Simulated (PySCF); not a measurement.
# C₅H₆F₂: core binding energies at several levels of theory

How much do the core binding energies of C₅H₆F₂ (`FC(F)[C@H]1C=CC1`) depend on the level of theory, and what does each level cost?

The runs use PySCF 2.14.0, with density-fitted response routines of our own; the level of theory stands in each step. All values are computed, except where a source is named. Atoms are numbered from 0 throughout.

### 1 The starting structure

13 atoms, charge 0, multiplicity 1; geometry from: GFN2-xTB. The atoms were then displaced at random by about 0.01 Å, so the start is not that level's minimum.

Bonds of the start (Å): F0–C1 1.39, C1–F2 1.35, C1–C3 1.49, C3–C4 1.54, C4–C5 1.32, C5–C6 1.52, C6–C3 1.57, C1–H7 1.10, C3–H8 1.10, C4–H9 1.08, C5–H10 1.08, C6–H11 1.08, C6–H12 1.08.

### 2 Relaxing the molecule at PBE0-D3(BJ)/def2-SVP

Job settings and geometry (Å):

```
{"job": {"xc": "PBE0", "basis": "def2-SVP", "d3": "d3bj", "grid": 1, "shake": 0.01, "kind": "geom"}, "charge": 0, "multiplicity": 1}
F      2.352250    -0.698780    -0.573150
C      1.379710     0.291610    -0.668720
F      2.027500     1.473190    -0.576040
C      0.392520     0.159530     0.437070
C     -0.895860     0.973390     0.249750
C     -1.691110    -0.075100     0.146070
C     -0.564760    -1.080380     0.313320
H      0.961490     0.248910    -1.680130
H      0.859560     0.266820     1.423460
H     -1.036620     2.041370     0.246780
H     -2.751940    -0.219620     0.016290
H     -0.371280    -1.711990    -0.542690
H     -0.655650    -1.685830     1.197680
```

Started as:

```sh
OMP_NUM_THREADS=1 python probes_run.py task.json out
```

The driver reads the jobs from task.json and runs them one after another.

The program printed:

```text
step   0  E = -393.06345905  max force = 0.031288
step   1  E = -393.06665372  max force = 0.008819
step   2  E = -393.06752439  max force = 0.003772
step   3  E = -393.06773718  max force = 0.001519
step   4  E = -393.06777544  max force = 0.001149
step   5  E = -393.06778455  max force = 0.000829
step   6  E = -393.06778229  max force = 0.000978
step   7  E = -393.06778796  max force = 0.000672
step   8  E = -393.06779460  max force = 0.000449
optimisation converged
```

Run time: 50 s. Hardware: 1 thread of Arm Neoverse V2, shared host; peak memory 0.5 GiB.

Step by step:

```csv
step,energy from step 0 (eV),largest force component (eV/Å)
0,0.0000,1.6089
1,-0.0869,0.4535
2,-0.1106,0.1940
3,-0.1164,0.0781
4,-0.1175,0.0591
5,-0.1177,0.0426
6,-0.1176,0.0503
7,-0.1178,0.0346
8,-0.1180,0.0231
```

Close pairs (by a distance rule), those that changed most:

```csv
bond,before (Å),after (Å),change (Å)
F0–C1,1.391,1.353,-0.038
C6–H12,1.076,1.102,+0.026
C3–C4,1.535,1.511,-0.024
C6–H11,1.081,1.103,+0.022
C4–C5,1.320,1.342,+0.022
C1–C3,1.488,1.504,+0.016
C4–H9,1.077,1.093,+0.015
C5–H10,1.078,1.093,+0.015
```

The end geometry stands in the next job.

```csv
at the end point,value
point group (found at 0.08 Å tolerance),C1
"rotational constants (GHz, main isotopes)","5.388, 1.981, 1.551"
dipole moment (D),2.17
```

### 3 X-ray photoelectron lines: SCAN, X2C

Job settings and geometry (Å):

```
{"job": {"kind": "xps"}, "charge": 0, "multiplicity": 1}
F      2.418535    -0.646185    -0.064703
C      1.484644     0.254386    -0.448933
F      2.049154     1.483404    -0.389292
C      0.292877     0.188448     0.466762
C     -0.913230     0.996489     0.046293
C     -1.690058    -0.083966    -0.124140
C     -0.616045    -1.062757     0.282912
H      1.218094     0.049375    -1.502209
H      0.651825     0.354442     1.497050
H     -1.063327     2.072318    -0.071500
H     -2.730526    -0.221551    -0.430408
H     -0.281867    -1.777863    -0.487704
H     -0.803235    -1.623858     1.212345
```

Method: delta-SCF UKS SCAN, pcX-2 on the ionised atom, pcseg-1 elsewhere, spin-free X2C.

The program printed:

```text
ground state, core basis on atom 0 (F), 159 functions
  cycle   1  E = -393.76085708  |g| = 7.42e-01
  cycle   2  E = -393.62498754  |g| = 1.20e+00
  cycle   3  E = -393.85493393  |g| = 1.03e-01
  cycle   4  E = -393.85653159  |g| = 5.61e-02
  cycle   5  E = -393.85719481  |g| = 1.75e-02
  cycle   6  E = -393.85725648  |g| = 8.44e-03
  cycle   7  E = -393.85727342  |g| = 1.71e-03
  cycle   8  E = -393.85727615  |g| = 7.03e-04
  cycle   9  E = -393.85727580  |g| = 2.70e-04
  E(ground) = -393.86122271 Eh
hole in F 1s of atom 0
  cycle   1  E = -367.49345301  |g| = 2.58e+00
  cycle   2  E = -366.13109944  |g| = 2.58e+00
  cycle   3  E = -367.72335860  |g| = 1.11e+00
  cycle   4  E = -368.33292075  |g| = 3.44e-01
  cycle   5  E = -368.36485997  |g| = 1.89e-01
  cycle   6  E = -368.37665557  |g| = 9.64e-02
  cycle   7  E = -368.38120748  |g| = 2.15e-02
  cycle   8  E = -368.38140950  |g| = 7.08e-03
  cycle   9  E = -368.38142563  |g| = 2.86e-03
  cycle  10  E = -368.38142882  |g| = 5.25e-04
  cycle  11  E = -368.38142823  |g| = 2.78e-04
  E(ion) = -368.39245900 Eh   <S^2> = 0.7570   hole on atom = 1.000   binding energy = 693.040 eV
ground state, core basis on atom 1 (C), 159 functions
  cycle   1  E = -393.81938462  |g| = 9.74e-02
  cycle   2  E = -393.81743472  |g| = 1.36e-01
  cycle   3  E = -393.82026346  |g| = 2.02e-02
  cycle   4  E = -393.82031015  |g| = 1.03e-02
  cycle   5  E = -393.82033607  |g| = 2.12e-03
  cycle   6  E = -393.82033734  |g| = 4.76e-04
  E(ground) = -393.82236910 Eh
hole in C 1s of atom 1
  cycle   1  E = -382.41696487  |g| = 1.50e+00
  cycle   2  E = -376.84291454  |g| = 3.42e+00
  cycle   3  E = -382.56376379  |g| = 9.26e-01
  cycle   4  E = -382.86010605  |g| = 5.37e-01
  cycle   5  E = -382.95142864  |g| = 1.51e-01
  cycle   6  E = -382.95801131  |g| = 6.78e-02
  cycle   7  E = -382.96000694  |g| = 2.68e-02
  cycle   8  E = -382.96032633  |g| = 9.62e-03
  cycle   9  E = -382.96037654  |g| = 2.03e-03
  cycle  10  E = -382.96038128  |g| = 1.51e-03
  cycle  11  E = -382.96038394  |g| = 1.03e-03
  cycle  12  E = -382.96038512  |g| = 7.38e-04
  cycle  13  E = -382.96038639  |g| = 6.00e-04
  cycle  14  E = -382.96038909  |g| = 4.95e-04
  E(ion) = -382.96467353 Eh   <S^2> = 0.7726   hole on atom = 1.000   binding energy = 295.453 eV
ground state, core basis on atom 2 (F), 159 functions
  cycle   1  E = -393.85684299  |g| = 1.17e-01
  cycle   2  E = -393.85655833  |g| = 5.64e-02
  cycle   3  E = -393.85641455  |g| = 6.42e-02
  cycle   4  E = -393.85699890  |g| = 6.92e-03
  cycle   5  E = -393.85701085  |g| = 1.62e-03
  cycle   6  E = -393.85701158  |g| = 3.96e-04
  E(ground) = -393.86132646 Eh
hole in F 1s of atom 2
  cycle   1  E = -367.49380731  |g| = 2.58e+00
  cycle   2  E = -365.78811015  |g| = 2.58e+00
  cycle   3  E = -367.27319512  |g| = 1.40e+00
  cycle   4  E = -368.33031287  |g| = 3.68e-01
  cycle   5  E = -368.34751120  |g| = 2.58e-01
  cycle   6  E = -368.37450597  |g| = 1.17e-01
  cycle   7  E = -368.38113238  |g| = 2.83e-02
  cycle   8  E = -368.38149129  |g| = 1.16e-02
  cycle   9  E = -368.38153364  |g| = 4.77e-03
  cycle  10  E = -368.38154136  |g| = 9.26e-04
  cycle  11  E = -368.38154141  |g| = 4.81e-04
  E(ion) = -368.39280456 Eh   <S^2> = 0.7571   hole on atom = 1.000   binding energy = 693.034 eV
ground state, core basis on atom 3 (C), 159 functions
  cycle   1  E = -393.81417660  |g| = 9.19e-02
  cycle   2  E = -393.81260367  |g| = 1.23e-01
  cycle   3  E = -393.81491452  |g| = 2.09e-02
  cycle   4  E = -393.81497704  |g| = 7.66e-03
  cycle   5  E = -393.81498766  |g| = 1.44e-03
  cycle   6  E = -393.81498900  |g| = 6.65e-04
  cycle   7  E = -393.81498953  |g| = 9.10e-05
  E(ground) = -393.81770559 Eh
hole in C 1s of atom 3
  cycle   1  E = -382.54226519  |g| = 1.52e+00
  cycle   2  E = -381.56221928  |g| = 2.06e+00
  cycle   3  E = -383.02657605  |g| = 4.52e-01
  cycle   4  E = -383.06101507  |g| = 3.31e-01
  cycle   5  E = -383.10820083  |g| = 7.98e-02
  cycle   6  E = -383.11049835  |g| = 4.12e-02
  cycle   7  E = -383.11122646  |g| = 9.08e-03
  cycle   8  E = -383.11127247  |g| = 4.23e-03
  cycle   9  E = -383.11128931  |g| = 2.20e-03
  cycle  10  E = -383.11130160  |g| = 1.73e-03
  cycle  11  E = -383.11131053  |g| = 1.43e-03
  cycle  12  E = -383.11131810  |g| = 1.19e-03
  cycle  13  E = -383.11133012  |g| = 9.10e-04
  cycle  14  E = -383.11133944  |g| = 4.74e-04
  E(ion) = -383.11381479 Eh   <S^2> = 0.7761   hole on atom = 1.000   binding energy = 291.268 eV
ground state, core basis on atom 4 (C), 159 functions
  cycle   1  E = -393.81479496  |g| = 5.90e-02
  cycle   2  E = -393.81454901  |g| = 3.75e-02
  cycle   3  E = -393.81444628  |g| = 4.17e-02
  cycle   4  E = -393.81488752  |g| = 7.49e-03
  cycle   5  E = -393.81489943  |g| = 4.96e-04
  E(ground) = -393.81760076 Eh
hole in C 1s of atom 4
  cycle   1  E = -382.55332292  |g| = 1.51e+00
  cycle   2  E = -381.61424553  |g| = 1.98e+00
  cycle   3  E = -383.03225804  |g| = 4.68e-01
  cycle   4  E = -383.09700330  |g| = 2.80e-01
  cycle   5  E = -383.12964209  |g| = 8.67e-02
  cycle   6  E = -383.13270961  |g| = 2.19e-02
  cycle   7  E = -383.13291572  |g| = 1.06e-02
  cycle   8  E = -383.13299476  |g| = 5.20e-03
  cycle   9  E = -383.13302239  |g| = 3.14e-03
  cycle  10  E = -383.13304299  |g| = 2.45e-03
  cycle  11  E = -383.13305216  |g| = 1.13e-03
  cycle  12  E = -383.13305414  |g| = 5.60e-04
  cycle  13  E = -383.13305438  |g| = 2.74e-04
  E(ion) = -383.13526724 Eh   <S^2> = 0.8023   hole on atom = 1.000   binding energy = 290.681 eV
ground state, core basis on atom 5 (C), 159 functions
  cycle   1  E = -393.81459242  |g| = 6.25e-02
  cycle   2  E = -393.81381574  |g| = 6.17e-02
  cycle   3  E = -393.81436309  |g| = 4.10e-02
  cycle   4  E = -393.81479739  |g| = 7.05e-03
  cycle   5  E = -393.81480973  |g| = 6.70e-04
  cycle   6  E = -393.81481266  |g| = 3.10e-04
  E(ground) = -393.81738821 Eh
hole in C 1s of atom 5
  cycle   1  E = -382.55046326  |g| = 1.51e+00
  cycle   2  E = -381.14792221  |g| = 2.16e+00
  cycle   3  E = -383.00252697  |g| = 5.17e-01
  cycle   4  E = -383.09212220  |g| = 2.99e-01
  cycle   5  E = -383.12136577  |g| = 1.38e-01
  cycle   6  E = -383.12952455  |g| = 3.56e-02
  cycle   7  E = -383.13018663  |g| = 1.12e-02
  cycle   8  E = -383.13029979  |g| = 7.46e-03
  cycle   9  E = -383.13036263  |g| = 4.76e-03
  cycle  10  E = -383.13040538  |g| = 3.30e-03
  cycle  11  E = -383.13043100  |g| = 2.10e-03
  cycle  12  E = -383.13043931  |g| = 7.20e-04
  cycle  13  E = -383.13044098  |g| = 3.48e-04
  E(ion) = -383.13270329 Eh   <S^2> = 0.8141   hole on atom = 1.000   binding energy = 290.745 eV
ground state, core basis on atom 6 (C), 159 functions
  cycle   1  E = -393.81355089  |g| = 5.96e-02
  cycle   2  E = -393.81324537  |g| = 4.06e-02
  cycle   3  E = -393.81324290  |g| = 4.01e-02
  cycle   4  E = -393.81366206  |g| = 9.16e-03
  cycle   5  E = -393.81368387  |g| = 6.23e-04
  cycle   6  E = -393.81368197  |g| = 2.59e-04
  E(ground) = -393.81611249 Eh
hole in C 1s of atom 6
  cycle   1  E = -382.54680804  |g| = 1.51e+00
  cycle   2  E = -381.73595275  |g| = 1.92e+00
  cycle   3  E = -383.03921838  |g| = 4.13e-01
  cycle   4  E = -383.06287645  |g| = 3.17e-01
  cycle   5  E = -383.11135142  |g| = 7.57e-02
  cycle   6  E = -383.11371195  |g| = 2.88e-02
  cycle   7  E = -383.11400142  |g| = 1.16e-02
  cycle   8  E = -383.11405835  |g| = 4.98e-03
  cycle   9  E = -383.11407861  |g| = 2.26e-03
  cycle  10  E = -383.11409067  |g| = 1.93e-03
  cycle  11  E = -383.11410027  |g| = 1.49e-03
  cycle  12  E = -383.11411089  |g| = 1.22e-03
  cycle  13  E = -383.11412720  |g| = 8.87e-04
  cycle  14  E = -383.11413604  |g| = 5.43e-04
  cycle  15  E = -383.11413701  |g| = 2.65e-04
  E(ion) = -383.11596149 Eh   <S^2> = 0.7773   hole on atom = 1.000   binding energy = 291.166 eV
```

It took 54 s on 1 thread of Arm Neoverse V2, shared host; peak memory 0.59 GiB.

Binding energies by hole, beside the orbital energy of the ground state; the difference holds orbital relaxation and, for a density functional, its self-interaction error:

```csv
hole,stands for,environment,ΔSCF (eV),−ε (eV),⟨S²⟩
F1s on F0,F0,fluorine of a CF2 group,693.04,667.0,0.757
C1s on C1,C1,sp3 CH bonded to 2 F,295.45,277.9,0.773
F1s on F2,F2,fluorine of a CF2 group,693.03,667.0,0.757
C1s on C3,C3,allylic sp3 CH,291.27,274.4,0.776
C1s on C4,C4,alkene CH,290.68,274.1,0.802
C1s on C5,C5,alkene CH,290.75,274.2,0.814
C1s on C6,C6,allylic sp3 CH2,291.17,274.2,0.777
```

### 4 X-ray photoelectron lines: B3LYP, X2C

Settings changed since step 3:

```diff
@@ -1,2 +1,2 @@
-{"job": {"kind": "xps"}, "charge": 0, "multiplicity": 1}
+{"job": {"kind": "xps", "xc": "B3LYP"}, "charge": 0, "multiplicity": 1}
 F      2.418535    -0.646185    -0.064703
```

With the program's defaults for keys left out, this is: delta-SCF UKS B3LYP, pcX-2 on the ionised atom, pcseg-1 elsewhere, spin-free X2C.

The program printed:

```text
ground state, core basis on atom 0 (F), 159 functions
  cycle   1  E = -393.91997368  |g| = 7.12e-01
  cycle   2  E = -393.82368158  |g| = 1.08e+00
  cycle   3  E = -394.00690229  |g| = 6.73e-02
  cycle   4  E = -394.00746012  |g| = 4.32e-02
  cycle   5  E = -394.00787181  |g| = 9.93e-03
  cycle   6  E = -394.00788909  |g| = 5.07e-03
  cycle   7  E = -394.00789701  |g| = 4.98e-04
  E(ground) = -394.00759294 Eh
hole in F 1s of atom 0
  cycle   1  E = -367.65573239  |g| = 2.60e+00
  cycle   2  E = -367.07641201  |g| = 2.39e+00
  cycle   3  E = -368.33042178  |g| = 6.81e-01
  cycle   4  E = -368.49825345  |g| = 3.50e-01
  cycle   5  E = -368.54791789  |g| = 8.76e-02
  cycle   6  E = -368.54986597  |g| = 4.00e-02
  cycle   7  E = -368.55048551  |g| = 7.71e-03
  cycle   8  E = -368.55051120  |g| = 3.39e-03
  cycle   9  E = -368.55051604  |g| = 9.41e-04
  cycle  10  E = -368.55051693  |g| = 1.84e-04
  E(ion) = -368.55016599 Eh   <S^2> = 0.7549   hole on atom = 1.000   binding energy = 692.732 eV
ground state, core basis on atom 1 (C), 159 functions
  cycle   1  E = -393.96387112  |g| = 7.73e-02
  cycle   2  E = -393.96292495  |g| = 1.01e-01
  cycle   3  E = -393.96455100  |g| = 1.06e-02
  cycle   4  E = -393.96455982  |g| = 6.17e-03
  cycle   5  E = -393.96456921  |g| = 8.71e-04
  cycle   6  E = -393.96456999  |g| = 1.93e-04
  E(ground) = -393.96468905 Eh
hole in C 1s of atom 1
  cycle   1  E = -382.56528596  |g| = 1.51e+00
  cycle   2  E = -379.67088279  |g| = 2.71e+00
  cycle   3  E = -382.90704434  |g| = 6.24e-01
  cycle   4  E = -383.06522623  |g| = 3.13e-01
  cycle   5  E = -383.09971469  |g| = 1.03e-01
  cycle   6  E = -383.10288321  |g| = 3.53e-02
  cycle   7  E = -383.10338802  |g| = 6.47e-03
  cycle   8  E = -383.10339883  |g| = 5.25e-03
  cycle   9  E = -383.10341162  |g| = 1.01e-03
  cycle  10  E = -383.10341326  |g| = 5.46e-04
  cycle  11  E = -383.10341343  |g| = 2.92e-04
  E(ion) = -383.10355523 Eh   <S^2> = 0.7615   hole on atom = 1.000   binding energy = 295.547 eV
ground state, core basis on atom 2 (F), 159 functions
  cycle   1  E = -394.00765904  |g| = 8.42e-02
  cycle   2  E = -394.00742540  |g| = 5.43e-02
  cycle   3  E = -394.00763604  |g| = 3.80e-02
  cycle   4  E = -394.00783566  |g| = 2.19e-03
  cycle   5  E = -394.00783716  |g| = 8.59e-04
  cycle   6  E = -394.00783588  |g| = 1.79e-04
  E(ground) = -394.00765596 Eh
hole in F 1s of atom 2
  cycle   1  E = -367.65592699  |g| = 2.60e+00
  cycle   2  E = -367.55914280  |g| = 2.18e+00
  cycle   3  E = -368.48078737  |g| = 4.43e-01
  cycle   4  E = -368.49638108  |g| = 3.67e-01
  cycle   5  E = -368.54946687  |g| = 4.69e-02
  cycle   6  E = -368.55023071  |g| = 2.47e-02
  cycle   7  E = -368.55051977  |g| = 4.87e-03
  cycle   8  E = -368.55052910  |g| = 1.36e-03
  cycle   9  E = -368.55053043  |g| = 2.17e-04
  E(ion) = -368.55046731 Eh   <S^2> = 0.7548   hole on atom = 1.000   binding energy = 692.725 eV
ground state, core basis on atom 3 (C), 159 functions
  cycle   1  E = -393.95880092  |g| = 6.39e-02
  cycle   2  E = -393.95823966  |g| = 7.63e-02
  cycle   3  E = -393.95918474  |g| = 1.25e-02
  cycle   4  E = -393.95920762  |g| = 4.09e-03
  cycle   5  E = -393.95921157  |g| = 6.70e-04
  cycle   6  E = -393.95921153  |g| = 1.88e-04
  E(ground) = -393.95923157 Eh
hole in C 1s of atom 3
  cycle   1  E = -382.69149797  |g| = 1.53e+00
  cycle   2  E = -381.94263118  |g| = 1.93e+00
  cycle   3  E = -383.20326793  |g| = 3.47e-01
  cycle   4  E = -383.23150606  |g| = 2.22e-01
  cycle   5  E = -383.25157297  |g| = 4.59e-02
  cycle   6  E = -383.25241815  |g| = 1.88e-02
  cycle   7  E = -383.25256862  |g| = 3.40e-03
  cycle   8  E = -383.25257602  |g| = 1.48e-03
  cycle   9  E = -383.25257776  |g| = 5.74e-04
  cycle  10  E = -383.25257771  |g| = 2.47e-04
  E(ion) = -383.25264264 Eh   <S^2> = 0.7606   hole on atom = 1.000   binding energy = 291.341 eV
ground state, core basis on atom 4 (C), 159 functions
  cycle   1  E = -393.95942300  |g| = 4.55e-02
  cycle   2  E = -393.95932896  |g| = 2.89e-02
  cycle   3  E = -393.95942194  |g| = 2.02e-02
  cycle   4  E = -393.95951211  |g| = 5.52e-03
  cycle   5  E = -393.95951999  |g| = 5.00e-04
  cycle   6  E = -393.95952098  |g| = 1.57e-04
  E(ground) = -393.95937358 Eh
hole in C 1s of atom 4
  cycle   1  E = -382.70186932  |g| = 1.52e+00
  cycle   2  E = -381.94885018  |g| = 1.90e+00
  cycle   3  E = -383.20916310  |g| = 3.75e-01
  cycle   4  E = -383.25257982  |g| = 2.04e-01
  cycle   5  E = -383.27120103  |g| = 4.52e-02
  cycle   6  E = -383.27212142  |g| = 1.06e-02
  cycle   7  E = -383.27218386  |g| = 4.73e-03
  cycle   8  E = -383.27221041  |g| = 2.50e-03
  cycle   9  E = -383.27222149  |g| = 1.35e-03
  cycle  10  E = -383.27222662  |g| = 7.29e-04
  cycle  11  E = -383.27222734  |g| = 2.81e-04
  E(ion) = -383.27204792 Eh   <S^2> = 0.7737   hole on atom = 1.000   binding energy = 290.817 eV
ground state, core basis on atom 5 (C), 159 functions
  cycle   1  E = -393.95920341  |g| = 4.47e-02
  cycle   2  E = -393.95899247  |g| = 3.46e-02
  cycle   3  E = -393.95911933  |g| = 2.59e-02
  cycle   4  E = -393.95928994  |g| = 2.37e-03
  cycle   5  E = -393.95929124  |g| = 3.30e-04
  E(ground) = -393.95924479 Eh
hole in C 1s of atom 5
  cycle   1  E = -382.69927920  |g| = 1.52e+00
  cycle   2  E = -381.90245907  |g| = 1.92e+00
  cycle   3  E = -383.20954683  |g| = 3.62e-01
  cycle   4  E = -383.25498959  |g| = 1.72e-01
  cycle   5  E = -383.26843706  |g| = 4.59e-02
  cycle   6  E = -383.26946147  |g| = 1.42e-02
  cycle   7  E = -383.26956144  |g| = 4.29e-03
  cycle   8  E = -383.26959267  |g| = 2.66e-03
  cycle   9  E = -383.26960697  |g| = 1.59e-03
  cycle  10  E = -383.26961234  |g| = 8.47e-04
  cycle  11  E = -383.26961354  |g| = 3.19e-04
  E(ion) = -383.26951545 Eh   <S^2> = 0.7755   hole on atom = 1.000   binding energy = 290.882 eV
ground state, core basis on atom 6 (C), 159 functions
  cycle   1  E = -393.95800202  |g| = 4.25e-02
  cycle   2  E = -393.95798020  |g| = 1.73e-02
  cycle   3  E = -393.95799892  |g| = 1.46e-02
  cycle   4  E = -393.95804837  |g| = 1.27e-03
  cycle   5  E = -393.95804739  |g| = 3.11e-04
  E(ground) = -393.95803963 Eh
hole in C 1s of atom 6
  cycle   1  E = -382.69591958  |g| = 1.52e+00
  cycle   2  E = -382.07727729  |g| = 1.82e+00
  cycle   3  E = -383.21317648  |g| = 3.12e-01
  cycle   4  E = -383.23678688  |g| = 1.93e-01
  cycle   5  E = -383.25407151  |g| = 4.37e-02
  cycle   6  E = -383.25492915  |g| = 1.21e-02
  cycle   7  E = -383.25498775  |g| = 3.63e-03
  cycle   8  E = -383.25499329  |g| = 1.70e-03
  cycle   9  E = -383.25499534  |g| = 6.05e-04
  cycle  10  E = -383.25499592  |g| = 2.67e-04
  E(ion) = -383.25502862 Eh   <S^2> = 0.7608   hole on atom = 1.000   binding energy = 291.244 eV
```

Run time: 60 s. Hardware: 1 thread of Arm Neoverse V2, shared host; peak memory 0.7 GiB.

Binding energies by hole, beside the orbital energy of the ground state; the difference holds orbital relaxation and, for a density functional, its self-interaction error:

```csv
hole,stands for,environment,ΔSCF (eV),−ε (eV),⟨S²⟩
F1s on F0,F0,fluorine of a CF2 group,692.73,672.4,0.755
C1s on C1,C1,sp3 CH bonded to 2 F,295.55,281.3,0.762
F1s on F2,F2,fluorine of a CF2 group,692.73,672.4,0.755
C1s on C3,C3,allylic sp3 CH,291.34,277.7,0.761
C1s on C4,C4,alkene CH,290.82,277.4,0.774
C1s on C5,C5,alkene CH,290.88,277.5,0.775
C1s on C6,C6,allylic sp3 CH2,291.24,277.5,0.761
```

(Part 1 of 4 ends here.)
